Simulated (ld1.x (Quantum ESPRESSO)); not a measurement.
**La: generating and testing a PAW potential**

Task: generate the file, and judge it by its errors in other configurations, its logarithmic derivatives, its ghosts and its cutoff.

Program: ld1.x (Quantum ESPRESSO) 7.5. Reference atom: PBE, scalar-relativistic, spherical and spin-unpolarised. All values are calculated.

### 1 The design

Typed settings, in words:

```
element                 : lanthanum (La, Z = 57)
type                    : PAW
frozen core             : [Kr] 4d10
valence charge          : 11
reference configuration : 4f0 5s2 5p6 5d1 6s2 6p0
partial waves           : 5s (bound): rcut 2.70, rcutus 2.95 bohr; 6s (bound): rcut 2.70, rcutus 2.95 bohr; 5p (bound): rcut 3.10, rcutus 3.55 bohr; 6p (bound, empty): rcut 3.10, rcutus 3.55 bohr; 5d (bound): rcut 1.85, rcutus 2.45 bohr; 5d channel at 0.85 Ry: rcut 1.85, rcutus 2.45 bohr; 4f (bound, empty): rcut 1.75, rcutus 2.00 bohr; 4f channel at 0.05 Ry: rcut 1.75, rcutus 2.00 bohr
local potential         : all-electron potential smoothed inside 2.10 bohr (lloc = -1)
core correction         : a·sin(br)/r model core inside 1.90 bohr
augmentation charge     : BESSEL, radius 1.45 bohr
```

The nodes and maxima of the atom's own shells, from an earlier all-electron run, set the scale for the radii.

All-electron outer shells of the reference configuration (PBE, scalar-relativistic, ld1.x):

| shell | level (eV) | outermost node (bohr) | outermost maximum (bohr) |
| --- | --- | --- | --- |
| 4p | -200.00 | 0.34 | 0.63 |
| 4d | -103.85 | 0.32 | 0.68 |
| 5s | -38.92 | 0.77 | 1.41 |
| 5p | -22.40 | 0.83 | 1.58 |
| 4f | -4.35 | – | 0.75 |
| 6s | -3.68 | 1.86 | 3.84 |
| 5d | -3.09 | 0.95 | 2.21 |
| 6p | -1.35 | 2.21 | 4.93 |

### 2 Generation

Input file La.in:

```
 &input
   title='La', zed=57., rel=1, dft='PBE', iswitch=3,
   config='[Xe] 4f0 5d1 6s2 6p0',
   nld=4, rlderiv=3.85, eminld=-5.0, emaxld=5.0, deld=0.02
 /
 &inputp
   pseudotype=3, lpaw=.true., tm=.true., lloc=-1, rcloc=2.10,
   nlcc=.true., rcore=1.90,
   which_augfun='BESSEL', rmatch_augfun=1.45,
   file_pseudopw='La.UPF', file_wfcaegen='ae.wfc', file_wfcncgen='nc.wfc', file_beta='beta', file_chi='chi', file_wfcusgen='us.wfc'
 /
8
5S  1  0   2.00   0.00  2.70  2.95  0.0
6S  2  0   2.00   0.00  2.70  2.95  0.0
5P  2  1   6.00   0.00  3.10  3.55  0.0
6P  3  1   0.00   0.00  3.10  3.55  0.0
5D  3  2   1.00   0.00  1.85  2.45  0.0
5D  3  2   0.00   0.85  1.85  2.45  0.0
4F  4  3   0.00   0.00  1.75  2.00  0.0
4F  4  3   0.00   0.05  1.75  2.00  0.0
 &test
   configts(1)='4f0 5s2 5p6 5d1 6s2 6p0'
 /
```

The run is started by

```sh
$ ld1.x < La.in > La.out
```

The output, La.out (without the banner and most projector matrices):

```text
     Program LD1 v.7.5
     --------------------------- All-electron run ----------------------------

     La
     scalar relativistic calculation

     atomic number is 57.00
     dft =PBE   lsd =0 sic =0 latt =0  beta=0.20 tr2=1.0E-14
     Exchange-correlation= PBE
                           (   1   4   3   4   0   0   0)
     mesh =1253 r(mesh) = 100.17801 a.u. xmin = -7.00 dx = 0.01250
     1 Ry =  13.60569312 eV, c = 137.03599908

     n l     nl                  e(Ry)          e(Ha)          e(eV)
     1 0     1S 1( 2.00)     -2848.2624     -1424.1312    -38752.5841
     2 0     2S 1( 2.00)      -453.4136      -226.7068     -6169.0067
     2 1     2P 1( 6.00)      -406.3601      -203.1801     -5528.8112
     3 0     3S 1( 2.00)       -96.9800       -48.4900     -1319.4804
     3 1     3P 1( 6.00)       -81.9569       -40.9784     -1115.0800
     4 0     4S 1( 2.00)       -19.5843        -9.7922      -266.4581
     4 1     4P 1( 6.00)       -14.6996        -7.3498      -199.9978
     3 2     3D 1(10.00)       -60.3798       -30.1899      -821.5086
     5 0     5S 1( 2.00)        -2.8608        -1.4304       -38.9238
     5 1     5P 1( 6.00)        -1.6464        -0.8232       -22.4001
     4 2     4D 1(10.00)        -7.6327        -3.8164      -103.8486
     4 3     4F 1( 0.00)        -0.3194        -0.1597        -4.3451
     5 2     5D 1( 1.00)        -0.2271        -0.1136        -3.0902
     6 0     6S 1( 2.00)        -0.2704        -0.1352        -3.6794
     6 1     6P 1( 0.00)        -0.0994        -0.0497        -1.3518

     final scf error:  7.1E-15 reached in  24 iterations

     Etot =  -16986.577802 Ry,   -8493.288901 Ha, -231114.164786 eV

     Ekin =   17968.644727 Ry,    8984.322364 Ha,  244475.865997 eV
     Encl =  -41108.807198 Ry,  -20554.403599 Ha, -559313.815392 eV
     Eh   =    6559.768131 Ry,    3279.884065 Ha,   89250.192146 eV
     Exc  =    -406.183462 Ry,    -203.091731 Ha,   -5526.407536 eV

     normalization and overlap integrals

     s(1S/1S) =  1.000000  <r> =   0.0251  <r2> =    0.0009  r(max) =   0.0161
     s(2S/2S) =  1.000000  <r> =   0.1074  <r2> =    0.0136  r(max) =   0.0914
     s(2P/2P) =  1.000000  <r> =   0.0942  <r2> =    0.0108  r(max) =   0.0729
     s(3S/3S) =  1.000000  <r> =   0.2852  <r2> =    0.0929  r(max) =   0.2610
     s(3P/3P) =  1.000000  <r> =   0.2832  <r2> =    0.0930  r(max) =   0.2546
     s(4S/4S) =  1.000000  <r> =   0.6542  <r2> =    0.4827  r(max) =   0.6108
     s(4P/4P) =  1.000000  <r> =   0.6931  <r2> =    0.5459  r(max) =   0.6341
     s(3D/3D) =  1.000000  <r> =   0.2600  <r2> =    0.0797  r(max) =   0.2111
     s(5S/5S) =  1.000000  <r> =   1.5570  <r2> =    2.7222  r(max) =   1.4112
     s(5P/5P) =  1.000000  <r> =   1.8039  <r2> =    3.6867  r(max) =   1.5792
     s(4D/4D) =  1.000000  <r> =   0.7675  <r2> =    0.6831  r(max) =   0.6750
     s(4F/4F) =  1.000000  <r> =   1.1808  <r2> =    1.8762  r(max) =   0.7460
     s(5D/5D) =  1.000000  <r> =   3.0007  <r2> =   10.8668  r(max) =   2.2132
     s(6S/6S) =  1.000000  <r> =   4.4227  <r2> =   22.1303  r(max) =   3.8361
     s(6P/6P) =  1.000000  <r> =   5.9851  <r2> =   41.0268  r(max) =   4.9256

     ------------------------ End of All-electron run ------------------------

     --------------------- Generating PAW atomic setup --------------------

      Generating local potential from pseudized AE potential:
      Matching radius rcloc =   2.1000

      Local pseudo, rcloc= 2.079 Estimated cut-off energy=     5.79 Ry

      Computing core charge for nlcc:

       r > 1.90 : true rho core
       r < 1.90 : rho core = a sin(br)/r    a=   0.27  b=   1.51

      Integrated core pseudo-charge :   0.39
      Wfc-us  5S rcutus= 2.950  Estimated cut-off energy=     6.64 Ry
      Wfc-us  6S rcutus= 2.950  Estimated cut-off energy=    13.52 Ry
      Wfc-us  5P rcutus= 3.515  Estimated cut-off energy=     7.20 Ry
      Wfc-us  6P rcutus= 3.515  Estimated cut-off energy=    13.49 Ry
      Wfc-us  5D rcutus= 2.477  Estimated cut-off energy=    18.30 Ry
      Wfc-us  5D rcutus= 2.477  Estimated cut-off energy=    21.68 Ry
      Wfc-us  4F rcutus= 1.978  Estimated cut-off energy=    40.79 Ry
      Wfc-us  4F rcutus= 1.978  Estimated cut-off energy=    50.43 Ry

     Required augmentation: BESSEL   radius:    1.450000
     Suggested rho cutoff for augmentation:  72.02 Ry

     Estimated PAW energy = -457.874097 Ryd

     The PAW screened D coefficients
     3.34964     4.08836     0.00000     0.00000     0.00000     0.00000
     0.00000     0.00000
     4.08836     3.37720     0.00000     0.00000     0.00000     0.00000
     0.00000     0.00000
     0.00000     0.00000    -0.61232     1.11101     0.00000     0.00000
     0.00000     0.00000
     0.00000     0.00000     1.11101     1.40412     0.00000     0.00000
     0.00000     0.00000
     0.00000     0.00000     0.00000     0.00000     0.28042     0.26303
     0.00000     0.00000
     0.00000     0.00000     0.00000     0.00000     0.26303     0.25733
     0.00000     0.00000
     0.00000     0.00000     0.00000     0.00000     0.00000     0.00000
    -1.16069    -0.57946
     0.00000     0.00000     0.00000     0.00000     0.00000     0.00000
    -0.57946    -0.28792

     The PAW descreened D coefficients (US)
     3.47505    -0.90771     0.00000     0.00000     0.00000     0.00000
     0.00000     0.00000
    -0.90771    -1.60939     0.00000     0.00000     0.00000     0.00000
     0.00000     0.00000
     0.00000     0.00000     7.11391    -2.24911     0.00000     0.00000
     0.00000     0.00000
     0.00000     0.00000    -2.24911    -4.51465     0.00000     0.00000
     0.00000     0.00000
     0.00000     0.00000     0.00000     0.00000     0.08941     0.14167
     0.00000     0.00000
     0.00000     0.00000     0.00000     0.00000     0.14167     0.19332
     0.00000     0.00000
     0.00000     0.00000     0.00000     0.00000     0.00000     0.00000
     8.15874     4.70287
     0.00000     0.00000     0.00000     0.00000     0.00000     0.00000
     4.70287     2.71949

     ------------------- End of pseudopotential generation -------------------

     [... the all-electron block is printed once more ...]


     Computing logarithmic derivative in   3.86020
     Computing logarithmic derivative in   3.86020
     Computing the partial wave expansion
     R is outside the sphere for l=    0 j= 0.00
     R is outside the sphere for l=    0 j= 0.00
     R is outside the sphere for l=    1 j= 0.00
     R is outside the sphere for l=    1 j= 0.00
     R is outside the sphere for l=    2 j= 0.00
     R is outside the sphere for l=    2 j= 0.00
     R is outside the sphere for l=    3 j= 0.00
     R is outside the sphere for l=    3 j= 0.00

     ---------------------- Testing the pseudopotential ----------------------

     La
     scalar relativistic calculation

     atomic number is 57.00   valence charge is 11.00
     dft = SLA  PW   PBX  PBC   lsd =0 sic =0 latt =0  beta=0.20 tr2=1.0E-14
     mesh =1253 r(mesh) = 100.17801 xmin = -7.00 dx = 0.01250

     n l     nl             e AE (Ry)        e PS (Ry)    De AE-PS (Ry)
     4 3     4F   1( 0.00)       -0.31936       -0.31934       -0.00002
     1 0     5S   1( 2.00)       -2.86085       -2.86083       -0.00002
     2 1     5P   1( 6.00)       -1.64638       -1.64636       -0.00002
     3 2     5D   1( 1.00)       -0.22713       -0.22712       -0.00001
     2 0     6S   1( 2.00)       -0.27043       -0.27043       -0.00000
     3 1     6P   1( 0.00)       -0.09935       -0.09935       -0.00000

     eps = 2.3E-15  iter = 11

     Etot =  -16986.577802 Ry,   -8493.288901 Ha, -231114.164786 eV
     Etotps =  -457.874084 Ry,    -228.937042 Ha,   -6229.694270 eV

     Ekin =     107.407606 Ry,      53.703803 Ha,    1461.354926 eV
     Encl =    -208.345807 Ry,    -104.172903 Ha,   -2834.689112 eV
     Ehrt =      49.247610 Ry,      24.623805 Ha,     670.047870 eV
     Ecxc =    -406.183493 Ry,    -203.091746 Ha,   -5526.407955 eV
     (Ecc =      -0.180524 Ry,      -0.090262 Ha,      -2.456160 eV)

     ---------------------- End of pseudopotential test ----------------------
```

Wall time 1.8 s (1 thread of Neoverse-V2, shared host). This counts the later configuration tests of the new file too.

Partial waves on a coarse radial grid (AE all-electron, PS pseudo):

| r (bohr) | 5d AE | 5d PS |
| --- | --- | --- |
| 0.178 | 0.1735 | 0.0022 |
| 0.355 | -0.0873 | 0.0168 |
| 0.533 | -0.2698 | 0.0529 |
| 0.710 | -0.2253 | 0.1137 |
| 0.888 | -0.0645 | 0.1966 |
| 1.065 | 0.1187 | 0.2922 |
| 1.243 | 0.2832 | 0.3897 |
| 1.420 | 0.4125 | 0.4764 |
| 1.598 | 0.5063 | 0.5449 |
| 1.775 | 0.5674 | 0.5902 |
| 1.953 | 0.6025 | 0.6143 |
| 2.130 | 0.6170 | 0.6214 |
| 2.308 | 0.6168 | 0.6174 |
| 2.485 | 0.6062 | 0.6062 |
| 2.662 | 0.5886 | 0.5886 |
| 2.840 | 0.5664 | 0.5664 |
| 3.018 | 0.5415 | 0.5415 |
| 3.195 | 0.5154 | 0.5154 |
| 3.373 | 0.4887 | 0.4887 |
| 3.550 | 0.4622 | 0.4622 |
| 3.728 | 0.4360 | 0.4360 |
| 3.905 | 0.4104 | 0.4104 |
| 4.083 | 0.3853 | 0.3853 |
| 4.260 | 0.3613 | 0.3613 |
| 4.438 | 0.3379 | 0.3379 |
| 4.615 | 0.3157 | 0.3157 |

### 3 Testing the new file in other configurations

Input file La.test.in:

```
 &input
   title='La', zed=57., rel=1, dft='PBE', iswitch=2,
   config='[Xe] 4f0 5d1 6s2 6p0'
 /
 &test
   file_pseudo='La.UPF', nconf=8,
   configts(1)='4f0 5s2 5p6 5d1 6s2 6p0',
   configts(2)='4f0 5s2 5p6 5d1 6s1 6p0',
   configts(3)='4f0 5s2 5p6 5d1 6s0 6p0',
   configts(4)='4f0 5s2 5p6 5d0 6s0 6p0',
   configts(5)='4f0 5s2 5p6 5d0 6s2 6p1',
   configts(6)='4f0 5s2 5p6 5d1 6s0 6p1',
   configts(7)='4f0 5s1 5p6 5d1 6s2 6p0',
   configts(8)='4f1 5s2 5p6 5d0 6s1 6p0'
 /
```

The run is started by

```sh
$ ld1.x < La.test.in > La.test.out
```

La.test.out, the pseudopotential blocks, each with the warnings that came before it:

```text
     ---------------------- Testing the pseudopotential ----------------------

     La
     scalar relativistic calculation

     atomic number is 57.00   valence charge is 11.00
     dft =SLA  PW   PBX  PBC   lsd =0 sic =0 latt =0  beta=0.20 tr2=1.0E-14
     mesh =1253 r(mesh) = 100.17801 xmin = -7.00 dx = 0.01250

     n l     nl             e AE (Ry)        e PS (Ry)    De AE-PS (Ry)
     4 3     4F   1( 0.00)       -0.31936       -0.31934       -0.00002
     1 0     5S   1( 2.00)       -2.86085       -2.86083       -0.00002
     2 1     5P   1( 6.00)       -1.64638       -1.64636       -0.00002
     3 2     5D   1( 1.00)       -0.22713       -0.22712       -0.00001
     2 0     6S   1( 2.00)       -0.27043       -0.27043       -0.00000
     3 1     6P   1( 0.00)       -0.09935       -0.09935       -0.00000

     eps = 2.3E-15  iter = 11

     Etot =  -16986.577802 Ry,   -8493.288901 Ha, -231114.164785 eV
     Etotps =  -457.874084 Ry,    -228.937042 Ha,   -6229.694270 eV

     Ekin =     107.407606 Ry,      53.703803 Ha,    1461.354926 eV
     Encl =    -208.345807 Ry,    -104.172903 Ha,   -2834.689112 eV
     Ehrt =      49.247610 Ry,      24.623805 Ha,     670.047870 eV
     Ecxc =    -406.183493 Ry,    -203.091746 Ha,   -5526.407955 eV
     (Ecc =      -0.180524 Ry,      -0.090262 Ha,      -2.456160 eV)

     ---------------------- End of pseudopotential test ----------------------

     ---------------------- Testing the pseudopotential ----------------------

     La
     [...]
     n l     nl             e AE (Ry)        e PS (Ry)    De AE-PS (Ry)
     4 3     4F   1( 0.00)       -0.74720       -0.75033        0.00314
     1 0     5S   1( 2.00)       -3.28849       -3.28976        0.00127
     2 1     5P   1( 6.00)       -2.07272       -2.07407        0.00135
     3 2     5D   1( 1.00)       -0.62537       -0.62551        0.00013
     2 0     6S   1( 1.00)       -0.61322       -0.61299       -0.00023
     3 1     6P   1( 0.00)       -0.39689       -0.39677       -0.00012

     eps = 2.9E-15  iter = 18

     Etot =  -16986.139335 Ry,   -8493.069668 Ha, -231108.199143 eV
     Etotps =  -457.435652 Ry,    -228.717826 Ha,   -6223.729105 eV
     dEtot_ae =       0.438467 Ry
     dEtot_ps =       0.438432 Ry,   Delta E=       0.000035 Ry

     [...]
     ---------------------- End of pseudopotential test ----------------------

     Warning: n=1, l=0 expected 0 nodes, found 1
     Warning: n=2, l=1 expected 0 nodes, found 1
     ---------------------- Testing the pseudopotential ----------------------

     La
     [...]
     n l     nl             e AE (Ry)        e PS (Ry)    De AE-PS (Ry)
     4 3     4F   1( 0.00)       -1.24715       -1.24291       -0.00424
     1 0     5S   1( 2.00)       -3.78679       -3.78339       -0.00340
     2 1     5P   1( 6.00)       -2.56638       -2.56406       -0.00232
     3 2     5D   1( 1.00)       -1.08028       -1.07871       -0.00158
     2 0     6S   1( 0.00)       -0.99383       -0.99338       -0.00045
     3 1     6P   1( 0.00)       -0.73101       -0.73603        0.00502  !

     eps = 3.6E-15  iter = 17

     Etot =  -16985.339045 Ry,   -8492.669523 Ha, -231097.310637 eV
     Etotps =  -456.635611 Ry,    -228.317806 Ha,   -6212.843996 eV
     dEtot_ae =       1.238757 Ry
     dEtot_ps =       1.238472 Ry,   Delta E=       0.000285 Ry

     [...]
     ---------------------- End of pseudopotential test ----------------------
```

5 tests gave no usable energy difference (4f0 5s2 5p6 5d0 6s0 6p0; 4f0 5s2 5p6 5d0 6s2 6p1; 4f0 5s2 5p6 5d1 6s0 6p1; 4f0 5s1 5p6 5d1 6s2 6p0; others); the test run stopped with "negative rho".

Energies count from the reference configuration 4f0 5s2 5p6 5d1 6s2 6p0; the error is all-electron less pseudo. A star marks tests that logged a warning.

| valence configuration | charge | ΔE all-electron (eV) | error AE − PS (meV) |
| --- | --- | --- | --- |
| 4f0 5s2 5p6 5d1 6s1 6p0 | +1 | 5.966 | +0.5 |
| 4f0 5s2 5p6 5d1 6s0 6p0 * | +2 | 16.854 | +3.9 |

### 4 Logarithmic derivatives

Taken from the files of the generation run. The phase is arctan(r·u′/u) with u = r·R, unwrapped, with energies in Ry. A pole is an energy at which the radial function vanishes at the test radius. The pseudo phase is shifted by a multiple of π to meet the all-electron one at the reference energy. Levels narrower than the energy grid can be missing from the poles. Left out: p, where the overlap operator is not positive , so their phases aren't trusted. The last column is the largest difference on the grid between −1 and +1 Ry.

```tsv
channel	radius (bohr)	reference (Ry)	poles AE	poles PS	window around the reference with phases within 0.05 rad (Ry)	largest difference near zero (rad)
s	3.86	-0.27	-2.85, 0.92	-2.85, 0.90, 3.69	below 2.0	0.004
d	3.86	-0.23	0.07, 3.14	0.07, 3.13	below 4.7	0.000
f	3.86	-0.32	-0.30, 1.92	-0.30, 1.92	below 3.1	0.001
```

Phases (rad) along the scan:

| E (Ry) | s AE | s PS | f AE | f PS |
| --- | --- | --- | --- | --- |
| -5.00 | 1.447 | 1.447 | 1.458 | 1.458 |
| -4.48 | 1.438 | 1.438 | 1.452 | 1.452 |
| -3.96 | 1.428 | 1.428 | 1.445 | 1.446 |
| -3.44 | 1.413 | 1.413 | 1.437 | 1.437 |
| -2.92 | 1.345 | 1.345 | 1.427 | 1.427 |
| -2.40 | -1.756 | -1.756 | 1.414 | 1.414 |
| -1.88 | -1.794 | -1.794 | 1.396 | 1.396 |
| -1.36 | -1.858 | -1.858 | 1.371 | 1.371 |
| -0.84 | -2.015 | -2.015 | 1.329 | 1.329 |
| -0.32 | -2.927 | -2.927 | -1.187 | -1.185 |
| 0.20 | -4.432 | -4.433 | -1.988 | -1.988 |
| 0.72 | -4.668 | -4.671 | -2.759 | -2.759 |
| 1.24 | -4.769 | -4.775 | -4.394 | -4.393 |
| 1.76 | -4.859 | -4.881 | -4.670 | -4.669 |
| 2.28 | -5.014 | -5.182 | -4.795 | -4.793 |
| 2.80 | -5.765 | -7.380 | -4.958 | -4.947 |
| 3.32 | -7.425 | -7.766 | -5.890 | -5.705 |
| 3.84 | -7.684 | -7.886 | -7.549 | -7.502 |
| 4.36 | -7.771 | -8.030 | -7.742 | -7.724 |
| 4.88 | -7.819 | -9.085 | -7.816 | -7.802 |

### 5 Plane-wave convergence, by spherical Bessel functions

A separate test, outside the generator: the pseudo-atom's Hamiltonian at the reference potential is diagonalised in spherical Bessel functions j_l(qr) that vanish at 20 bohr, with q² up to the cutoff.

No cutoffs are read. The overlap operator is not positive in p (lowest eigenvalue -0.430), so the test is not defined there. The ghost test is not conclusive.

### 6 What came out

```
                                                quantity                                                                                  value
                                                 cutoffs                                                                         not determined
                                            bound ghosts                                                                         not determined
                            largest test error (AE − PS)  +3.9 meV, for 4f0 5s2 5p6 5d1 6s0 6p0 (this test logged a warning) (5 tests unsolved)
largest phase difference near zero energy, channels read                                                                              0.004 rad
         lowest eigenvalue of the overlap (Bessel basis)                                                                             -0.430 (p)
```

In words: The overlap operator is not positive definite in p, so a plane-wave run would break down once the basis is large enough. The worst unpolarised test, 4f0 5s2 5p6 5d1 6s0 6p0, is off by 3.9 meV on 16.9 eV; by total energies transferability rates as very good where solved. The test run broke off, so later configurations gave nothing; the verdict rests on few tests. No cutoffs are read. Ghosts could not be judged. Near zero energy the phases of the channels with partial waves that could be evaluated agree within 0.004 rad.
